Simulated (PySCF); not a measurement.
**C2H7FSSi: core binding energies at several levels of theory**

How much do the core binding energies of C2H7FSSi (`CS[SiH2]CF`) depend on the level of theory, and what does each level cost?

Programs: PySCF 2.14.0, with density-fitted response routines of our own. Each step states its level of theory. These are calculated values for one molecule in the gas phase, unless marked as measured. Atoms are numbered from 0 throughout.

### 1 The molecule as given

12 atoms, charge 0, multiplicity 1; geometry from: GFN2-xTB. The atoms were then displaced at random by about 0.01 Å, so the start is not that level's minimum.

Bonds of the start (Å): C0–S1 1.85, S1–Si2 2.15, Si2–C3 1.86, C3–F4 1.41, C0–H5 1.08, C0–H6 1.09, C0–H7 1.05, Si2–H8 1.43, Si2–H9 1.48, C3–H10 1.09, C3–H11 1.11.

### 2 Relaxing the molecule at PBE0-D3(BJ)/def2-SVP

Job settings and geometry (Å):

```
{"job": {"xc": "PBE0", "basis": "def2-SVP", "d3": "d3bj", "grid": 1, "shake": 0.01, "kind": "geom"}, "charge": 0, "multiplicity": 1}
C      2.431450     0.285440     0.071550
S      0.828220     1.115720     0.478100
Si    -0.526970    -0.484700     0.011040
C     -2.211940     0.210240     0.385420
F     -3.192000    -0.766290     0.106100
H      2.410400     0.037480    -0.983590
H      3.204910     1.032230     0.262340
H      2.563070    -0.558840     0.688660
H     -0.378050    -0.824980    -1.374080
H     -0.211230    -1.630100     0.886860
H     -2.506720     1.069570    -0.221050
H     -2.371440     0.485960     1.444340
```

Command:

```console
OMP_NUM_THREADS=1 python probes_run.py task.json out
```

One launch serves the whole session: the jobs run in the order shown.

Log:

```text
step   0  E = -867.15245610  max force = 0.036315
step   1  E = -867.15856510  max force = 0.006825
step   2  E = -867.15892370  max force = 0.001565
step   3  E = -867.15897543  max force = 0.000634
step   4  E = -867.15900039  max force = 0.000858
step   5  E = -867.15901135  max force = 0.000693
step   6  E = -867.15901584  max force = 0.000474
step   7  E = -867.15901772  max force = 0.000338
optimisation converged
```

It took 34 s on 1 thread of Arm Neoverse V2, shared host; peak memory 0.45 GiB.

The steps of the relaxation:

```
step  energy from step 0 (eV)  largest force component (eV/Å)
   0                   0.0000                          1.8674
   1                  -0.1662                          0.3510
   2                  -0.1760                          0.0805
   3                  -0.1774                          0.0326
   4                  -0.1781                          0.0441
   5                  -0.1784                          0.0356
   6                  -0.1785                          0.0244
   7                  -0.1786                          0.0174
```

Close pairs (by a distance rule), those that changed most:

```
  bond  before (Å)  after (Å)  change (Å)
Si2–H8       1.434      1.495      +0.061
 C0–H7       1.054      1.100      +0.046
Si2–C3       1.861      1.900      +0.039
 C3–F4       1.411      1.379      -0.032
 C0–S1       1.851      1.823      -0.028
Si2–H9       1.476      1.494      +0.018
 C0–H5       1.084      1.099      +0.015
C3–H10       1.092      1.104      +0.012
```

The final coordinates are the input of the step that follows.

| at the end point | value |
| --- | --- |
| point group (found at 0.08 Å tolerance) | Cs |
| rotational constants (GHz, main isotopes) | 10.202, 1.250, 1.145 |
| dipole moment (D) | 1.82 |

### 3 Core-electron binding energies: SCAN, X2C

Job settings and geometry (Å):

```
{"job": {"kind": "xps"}, "charge": 0, "multiplicity": 1}
C      2.114597     0.897903     0.118978
S      0.481609     1.602211     0.519156
Si    -0.774831    -0.072201     0.064444
C     -2.543519     0.507006     0.445615
F     -3.429871    -0.521742     0.202639
H      2.183172     0.619397    -0.942070
H      2.854353     1.682602     0.326236
H      2.340749     0.025714     0.749382
H     -0.659966    -0.467253    -1.372569
H     -0.430047    -1.260936     0.901880
H     -2.809624     1.375580    -0.182351
H     -2.629202     0.823822     1.500007
```

Level: delta-SCF UKS SCAN, pcX-2 on the ionised atom, pcseg-1 elsewhere, spin-free X2C.

Log:

```text
ground state, core basis on atom 0 (C), 144 functions
  cycle   1  E = -869.45457341  |g| = 4.68e-01
  cycle   2  E = -869.40649662  |g| = 7.00e-01
  cycle   3  E = -869.50064012  |g| = 8.86e-02
  cycle   4  E = -869.50208779  |g| = 3.42e-02
  cycle   5  E = -869.50237325  |g| = 8.80e-03
  cycle   6  E = -869.50239670  |g| = 2.72e-03
  cycle   7  E = -869.50239547  |g| = 6.76e-04
  cycle   8  E = -869.50239601  |g| = 2.35e-04
  E(ground) = -869.54836220 Eh
hole in C 1s of atom 0
  cycle   1  E = -858.21314622  |g| = 1.50e+00
  cycle   2  E = -856.25269212  |g| = 2.28e+00
  cycle   3  E = -858.50931217  |g| = 7.26e-01
  cycle   4  E = -858.74431365  |g| = 3.16e-01
  cycle   5  E = -858.77921375  |g| = 1.20e-01
  cycle   6  E = -858.78437096  |g| = 4.49e-02
  cycle   7  E = -858.78524962  |g| = 9.76e-03
  cycle   8  E = -858.78531022  |g| = 4.84e-03
  cycle   9  E = -858.78533280  |g| = 1.91e-03
  cycle  10  E = -858.78533690  |g| = 9.26e-04
  cycle  11  E = -858.78533710  |g| = 2.65e-04
  E(ion) = -858.83194079 Eh   <S^2> = 0.7770   hole on atom = 1.000   binding energy = 291.609 eV
ground state, core basis on atom 1 (S), 155 functions
  cycle   1  E = -869.64994985  |g| = 4.05e-01
  cycle   2  E = -869.64975361  |g| = 4.60e-02
  cycle   3  E = -869.64903311  |g| = 6.77e-02
  cycle   4  E = -869.65033563  |g| = 5.30e-03
  cycle   5  E = -869.65033827  |g| = 3.02e-03
  cycle   6  E = -869.65034263  |g| = 3.22e-04
  E(ground) = -869.68240733 Eh
hole in S 1s of atom 1
  cycle   1  E = -777.41488467  |g| = 5.08e+00
  cycle   2  E = -775.00044151  |g| = 2.89e+00
  cycle   3  E = -767.34224687  |g| = 3.47e+00
  cycle   4  E = -778.41950656  |g| = 7.59e-01
  cycle   5  E = -778.42071318  |g| = 7.20e-01
  cycle   6  E = -778.63306178  |g| = 8.29e-02
  cycle   7  E = -778.63595585  |g| = 3.72e-02
  cycle   8  E = -778.63650621  |g| = 1.94e-02
  cycle   9  E = -778.63668984  |g| = 4.77e-03
  cycle  10  E = -778.63670068  |g| = 9.07e-04
  cycle  11  E = -778.63669986  |g| = 2.64e-04
  E(ion) = -778.66010939 Eh   <S^2> = 0.7515   hole on atom = 1.000   binding energy = 2476.843 eV
hole in S 2p of atom 1
  cycle   1  E = -862.97470069  |g| = 1.53e+00
  cycle   2  E = -861.51884746  |g| = 1.91e+00
  cycle   3  E = -863.05238683  |g| = 8.81e-01
  cycle   4  E = -863.41034063  |g| = 1.35e-01
  cycle   5  E = -863.41436407  |g| = 1.15e-01
  cycle   6  E = -863.42072787  |g| = 2.96e-02
  cycle   7  E = -863.42109205  |g| = 9.36e-03
  cycle   8  E = -863.42113808  |g| = 3.33e-03
  cycle   9  E = -863.42114412  |g| = 1.82e-03
  cycle  10  E = -863.42114593  |g| = 6.04e-04
  cycle  11  E = -863.42114657  |g| = 2.72e-04
  E(ion) = -863.46050053 Eh   <S^2> = 0.7532   hole on atom = 1.001   binding energy = 169.307 eV
  2p3/2 = 169.059 eV   2p1/2 = 170.306 eV
ground state, core basis on atom 2 (Si), 155 functions
  cycle   1  E = -869.59683321  |g| = 2.87e-01
  cycle   2  E = -869.59673073  |g| = 4.30e-02
  cycle   3  E = -869.59631641  |g| = 5.28e-02
  cycle   4  E = -869.59706474  |g| = 1.02e-02
  cycle   5  E = -869.59708347  |g| = 2.01e-03
  cycle   6  E = -869.59708589  |g| = 2.73e-04
  E(ground) = -869.60199538 Eh
hole in Si 1s of atom 2
  cycle   1  E = -800.65046065  |g| = 4.35e+00
  cycle   2  E = -800.36140080  |g| = 2.32e+00
  cycle   3  E = -800.97144087  |g| = 1.05e+00
  cycle   4  E = -801.62749208  |g| = 3.90e-01
  cycle   5  E = -801.70945119  |g| = 1.29e-01
  cycle   6  E = -801.71546869  |g| = 5.73e-02
  cycle   7  E = -801.71659866  |g| = 2.00e-02
  cycle   8  E = -801.71680928  |g| = 5.76e-03
  cycle   9  E = -801.71682702  |g| = 2.03e-03
  cycle  10  E = -801.71682930  |g| = 5.26e-04
  cycle  11  E = -801.71683035  |g| = 3.00e-04
  E(ion) = -801.73062989 Eh   <S^2> = 0.7527   hole on atom = 1.000   binding energy = 1846.874 eV
hole in Si 2p of atom 2
  cycle   1  E = -865.30932695  |g| = 1.24e+00
  cycle   2  E = -864.89804490  |g| = 1.31e+00
  cycle   3  E = -865.51960175  |g| = 4.26e-01
  cycle   4  E = -865.63215321  |g| = 1.22e-01
  cycle   5  E = -865.63946172  |g| = 4.76e-02
  cycle   6  E = -865.64053891  |g| = 1.54e-02
  cycle   7  E = -865.64062770  |g| = 5.54e-03
  cycle   8  E = -865.64064235  |g| = 2.09e-03
  cycle   9  E = -865.64064403  |g| = 4.51e-04
  E(ion) = -865.65804194 Eh   <S^2> = 0.7530   hole on atom = 1.002   binding energy = 107.320 eV
  2p3/2 = 107.082 eV   2p1/2 = 107.705 eV
ground state, core basis on atom 3 (C), 144 functions
  cycle   1  E = -869.50605659  |g| = 6.10e-02
  cycle   2  E = -869.50602831  |g| = 2.81e-02
  cycle   3  E = -869.50610749  |g| = 2.34e-02
  cycle   4  E = -869.50623201  |g| = 4.31e-03
  cycle   5  E = -869.50623864  |g| = 1.12e-03
  cycle   6  E = -869.50623647  |g| = 1.31e-04
  E(ground) = -869.55188929 Eh
hole in C 1s of atom 3
  cycle   1  E = -858.18779830  |g| = 1.50e+00
  cycle   2  E = -855.27770391  |g| = 2.50e+00
  cycle   3  E = -858.27219735  |g| = 9.99e-01
  cycle   4  E = -858.67185025  |g| = 4.54e-01
  cycle   5  E = -858.74014031  |g| = 1.70e-01
  cycle   6  E = -858.74787041  |g| = 6.14e-02
  cycle   7  E = -858.75015381  |g| = 1.38e-02
  cycle   8  E = -858.75027638  |g| = 6.24e-03
  cycle   9  E = -858.75030652  |g| = 1.92e-03
  cycle  10  E = -858.75030897  |g| = 1.28e-03
  cycle  11  E = -858.75031053  |g| = 6.84e-04
  cycle  12  E = -858.75031023  |g| = 1.29e-04
  E(ion) = -858.79643308 Eh   <S^2> = 0.7727   hole on atom = 1.000   binding energy = 292.671 eV
ground state, core basis on atom 4 (F), 144 functions
  cycle   1  E = -869.54852073  |g| = 1.15e-01
  cycle   2  E = -869.54836466  |g| = 4.27e-02
  cycle   3  E = -869.54819113  |g| = 5.62e-02
  cycle   4  E = -869.54861751  |g| = 3.23e-03
  cycle   5  E = -869.54862094  |g| = 3.52e-04
  E(ground) = -869.59666639 Eh
hole in F 1s of atom 4
  cycle   1  E = -843.20138871  |g| = 2.58e+00
  cycle   2  E = -841.59273611  |g| = 2.55e+00
  cycle   3  E = -843.26071862  |g| = 1.13e+00
  cycle   4  E = -844.06223203  |g| = 2.93e-01
  cycle   5  E = -844.08710765  |g| = 1.13e-01
  cycle   6  E = -844.09261288  |g| = 4.55e-02
  cycle   7  E = -844.09393817  |g| = 5.83e-03
  cycle   8  E = -844.09395144  |g| = 3.08e-03
  cycle   9  E = -844.09395830  |g| = 7.15e-04
  cycle  10  E = -844.09395940  |g| = 2.86e-04
  E(ion) = -844.14807634 Eh   <S^2> = 0.7571   hole on atom = 1.000   binding energy = 692.491 eV
```

Run time: 36 s. Hardware: 1 thread of Arm Neoverse V2, shared host; peak memory 0.58 GiB.

The holes in one table. −ε is the ground-state orbital energy:

| hole | stands for | environment | ΔSCF (eV; 2p as the shell's mean) | −ε (eV) | ⟨S²⟩ |
| --- | --- | --- | --- | --- | --- |
| C1s on C0 | C0 | methyl carbon bonded to S | 291.61 | 274.8 | 0.777 |
| S1s on S1 | S1 | sulfur bonded to C, Si | 2476.84 | 2414.9 | 0.752 |
| S2p on S1 | S1 | sulfur bonded to C, Si | 169.47 | 158.0 | 0.753 |
| Si1s on Si2 | Si2 | silicon bonded to C, S, 2 H | 1846.87 | 1793.9 | 0.753 |
| Si2p on Si2 | Si2 | silicon bonded to C, S, 2 H | 107.29 | 96.7 | 0.753 |
| C1s on C3 | C3 | sp3 CH2 bonded to F and Si | 292.67 | 275.6 | 0.773 |
| F1s on F4 | F4 | fluorine on an sp3 carbon | 692.49 | 666.5 | 0.757 |

With the spin-orbit splitting: S1 2p3/2 169.06, 2p1/2 170.31 eV; Si2 2p3/2 107.08, 2p1/2 107.71 eV. The table gives each 2p level as the mean over the whole 2p shell (two parts 2p3/2, one part 2p1/2), which differs a little from the single hole in the log.

### 4 Core-electron binding energies: B3LYP, X2C

The job, as its differences from that of step 3:

```diff
@@ -1,2 +1,2 @@
-{"job": {"kind": "xps"}, "charge": 0, "multiplicity": 1}
+{"job": {"kind": "xps", "xc": "B3LYP"}, "charge": 0, "multiplicity": 1}
 C      2.114597     0.897903     0.118978
```

Method: delta-SCF UKS B3LYP, pcX-2 on the ionised atom, pcseg-1 elsewhere, spin-free X2C.

Log:

```text
ground state, core basis on atom 0 (C), 144 functions
  cycle   1  E = -869.55542586  |g| = 4.43e-01
  cycle   2  E = -869.52589077  |g| = 6.22e-01
  cycle   3  E = -869.59569795  |g| = 6.19e-02
  cycle   4  E = -869.59637588  |g| = 2.38e-02
  cycle   5  E = -869.59652468  |g| = 5.23e-03
  cycle   6  E = -869.59653272  |g| = 1.00e-03
  cycle   7  E = -869.59653198  |g| = 2.27e-04
  E(ground) = -869.59593572 Eh
hole in C 1s of atom 0
  cycle   1  E = -858.31435483  |g| = 1.51e+00
  cycle   2  E = -857.37925189  |g| = 1.96e+00
  cycle   3  E = -858.80752451  |g| = 3.76e-01
  cycle   4  E = -858.86226545  |g| = 1.89e-01
  cycle   5  E = -858.87782022  |g| = 4.69e-02
  cycle   6  E = -858.87862742  |g| = 1.46e-02
  cycle   7  E = -858.87871803  |g| = 3.88e-03
  cycle   8  E = -858.87872712  |g| = 1.58e-03
  cycle   9  E = -858.87873051  |g| = 5.28e-04
  cycle  10  E = -858.87872903  |g| = 2.13e-04
  E(ion) = -858.87814357 Eh   <S^2> = 0.7624   hole on atom = 1.000   binding energy = 291.646 eV
ground state, core basis on atom 1 (S), 155 functions
  cycle   1  E = -869.73181290  |g| = 2.23e-01
  cycle   2  E = -869.73192227  |g| = 3.70e-02
  cycle   3  E = -869.73194908  |g| = 2.28e-02
  cycle   4  E = -869.73203469  |g| = 5.17e-03
  cycle   5  E = -869.73204142  |g| = 1.09e-03
  cycle   6  E = -869.73204222  |g| = 1.40e-04
  E(ground) = -869.73149655 Eh
hole in S 1s of atom 1
  cycle   1  E = -777.57865674  |g| = 5.14e+00
  cycle   2  E = -777.93243820  |g| = 2.17e+00
  cycle   3  E = -778.46200569  |g| = 8.22e-01
  cycle   4  E = -778.74963166  |g| = 2.77e-01
  cycle   5  E = -778.78427556  |g| = 9.79e-02
  cycle   6  E = -778.78800552  |g| = 1.89e-02
  cycle   7  E = -778.78811561  |g| = 9.05e-03
  cycle   8  E = -778.78815055  |g| = 1.15e-03
  cycle   9  E = -778.78815250  |g| = 3.43e-04
  E(ion) = -778.78754565 Eh   <S^2> = 0.7515   hole on atom = 1.000   binding energy = 2474.711 eV
hole in S 2p of atom 1
  cycle   1  E = -863.08478688  |g| = 1.52e+00
  cycle   2  E = -863.04389536  |g| = 1.24e+00
  cycle   3  E = -863.49285723  |g| = 2.23e-01
  cycle   4  E = -863.51479874  |g| = 1.11e-01
  cycle   5  E = -863.51937275  |g| = 3.72e-02
  cycle   6  E = -863.51994883  |g| = 6.66e-03
  cycle   7  E = -863.51996918  |g| = 1.06e-03
  cycle   8  E = -863.51996934  |g| = 4.59e-04
  E(ion) = -863.51935639 Eh   <S^2> = 0.7518   hole on atom = 1.001   binding energy = 169.041 eV
  2p3/2 = 168.743 eV   2p1/2 = 169.973 eV
ground state, core basis on atom 2 (Si), 155 functions
  cycle   1  E = -869.66356739  |g| = 1.64e-01
  cycle   2  E = -869.66363239  |g| = 3.62e-02
  cycle   3  E = -869.66364122  |g| = 2.57e-02
  cycle   4  E = -869.66376348  |g| = 7.69e-03
  cycle   5  E = -869.66377804  |g| = 9.18e-04
  cycle   6  E = -869.66377751  |g| = 1.29e-04
  E(ground) = -869.66349287 Eh
hole in Si 1s of atom 2
  cycle   1  E = -800.75610229  |g| = 4.39e+00
  cycle   2  E = -800.80916555  |g| = 2.16e+00
  cycle   3  E = -801.40577291  |g| = 8.35e-01
  cycle   4  E = -801.77834197  |g| = 3.23e-01
  cycle   5  E = -801.83946365  |g| = 7.81e-02
  cycle   6  E = -801.84183330  |g| = 3.11e-02
  cycle   7  E = -801.84219521  |g| = 8.96e-03
  cycle   8  E = -801.84223664  |g| = 1.86e-03
  cycle   9  E = -801.84223875  |g| = 4.35e-04
  E(ion) = -801.84199694 Eh   <S^2> = 0.7520   hole on atom = 1.000   binding energy = 1845.517 eV
hole in Si 2p of atom 2
  cycle   1  E = -865.38445051  |g| = 1.23e+00
  cycle   2  E = -865.20460843  |g| = 1.16e+00
  cycle   3  E = -865.66128862  |g| = 3.02e-01
  cycle   4  E = -865.71660697  |g| = 8.61e-02
  cycle   5  E = -865.72036533  |g| = 3.12e-02
  cycle   6  E = -865.72079573  |g| = 8.06e-03
  cycle   7  E = -865.72082405  |g| = 1.61e-03
  cycle   8  E = -865.72082539  |g| = 6.77e-04
  cycle   9  E = -865.72082505  |g| = 2.13e-04
  E(ion) = -865.72056980 Eh   <S^2> = 0.7531   hole on atom = 1.002   binding energy = 107.292 eV
  2p3/2 = 107.049 eV   2p1/2 = 107.669 eV
ground state, core basis on atom 3 (C), 144 functions
  cycle   1  E = -869.59939242  |g| = 4.71e-02
  cycle   2  E = -869.59928708  |g| = 3.56e-02
  cycle   3  E = -869.59947453  |g| = 1.89e-02
  cycle   4  E = -869.59953622  |g| = 2.76e-03
  cycle   5  E = -869.59954016  |g| = 4.11e-04
  E(ground) = -869.59923849 Eh
hole in C 1s of atom 3
  cycle   1  E = -858.28617975  |g| = 1.51e+00
  cycle   2  E = -855.54260608  |g| = 2.47e+00
  cycle   3  E = -858.48836677  |g| = 8.62e-01
  cycle   4  E = -858.78500759  |g| = 3.90e-01
  cycle   5  E = -858.83770932  |g| = 1.26e-01
  cycle   6  E = -858.84233916  |g| = 4.00e-02
  cycle   7  E = -858.84331923  |g| = 7.41e-03
  cycle   8  E = -858.84335609  |g| = 3.12e-03
  cycle   9  E = -858.84336334  |g| = 9.05e-04
  cycle  10  E = -858.84336327  |g| = 6.04e-04
  cycle  11  E = -858.84336410  |g| = 1.82e-04
  E(ion) = -858.84304213 Eh   <S^2> = 0.7613   hole on atom = 1.000   binding energy = 292.691 eV
ground state, core basis on atom 4 (F), 144 functions
  cycle   1  E = -869.64827193  |g| = 8.23e-02
  cycle   2  E = -869.64808198  |g| = 4.75e-02
  cycle   3  E = -869.64819065  |g| = 3.93e-02
  cycle   4  E = -869.64840896  |g| = 1.32e-03
  cycle   5  E = -869.64841103  |g| = 4.67e-04
  E(ground) = -869.64766217 Eh
hole in F 1s of atom 4
  cycle   1  E = -843.31285986  |g| = 2.60e+00
  cycle   2  E = -841.77669004  |g| = 2.55e+00
  cycle   3  E = -843.55419684  |g| = 1.02e+00
  cycle   4  E = -844.18860140  |g| = 2.65e-01
  cycle   5  E = -844.20902265  |g| = 8.09e-02
  cycle   6  E = -844.21144278  |g| = 2.65e-02
  cycle   7  E = -844.21185666  |g| = 5.47e-03
  cycle   8  E = -844.21187324  |g| = 1.35e-03
  cycle   9  E = -844.21187297  |g| = 3.34e-04
  E(ion) = -844.21125237 Eh   <S^2> = 0.7549   hole on atom = 1.000   binding energy = 692.160 eV
```

Run time: 45 s. Hardware: 1 thread of Arm Neoverse V2, shared host; peak memory 0.64 GiB.

The holes in one table. −ε is the ground-state orbital energy:

```
       hole  stands for                  environment  ΔSCF (eV; 2p as the shell's mean)  −ε (eV)   ⟨S²⟩
  C1s on C0          C0    methyl carbon bonded to S                             291.65    278.1  0.762
  S1s on S1          S1       sulfur bonded to C, Si                            2474.71   2425.0  0.752
  S2p on S1          S1       sulfur bonded to C, Si                             169.15    160.2  0.752
Si1s on Si2         Si2  silicon bonded to C, S, 2 H                            1845.52   1803.4  0.752
Si2p on Si2         Si2  silicon bonded to C, S, 2 H                             107.26     99.3  0.753
  C1s on C3          C3   sp3 CH2 bonded to F and Si                             292.69    278.9  0.761
  F1s on F4          F4    fluorine on an sp3 carbon                             692.16    671.9  0.755
```

With the spin-orbit splitting: S1 2p3/2 168.74, 2p1/2 169.97 eV; Si2 2p3/2 107.05, 2p1/2 107.67 eV. The table gives each 2p level as the mean over the whole 2p shell (two parts 2p3/2, one part 2p1/2), which differs a little from the single hole in the log.

(Part 1 of 4 ends here.)
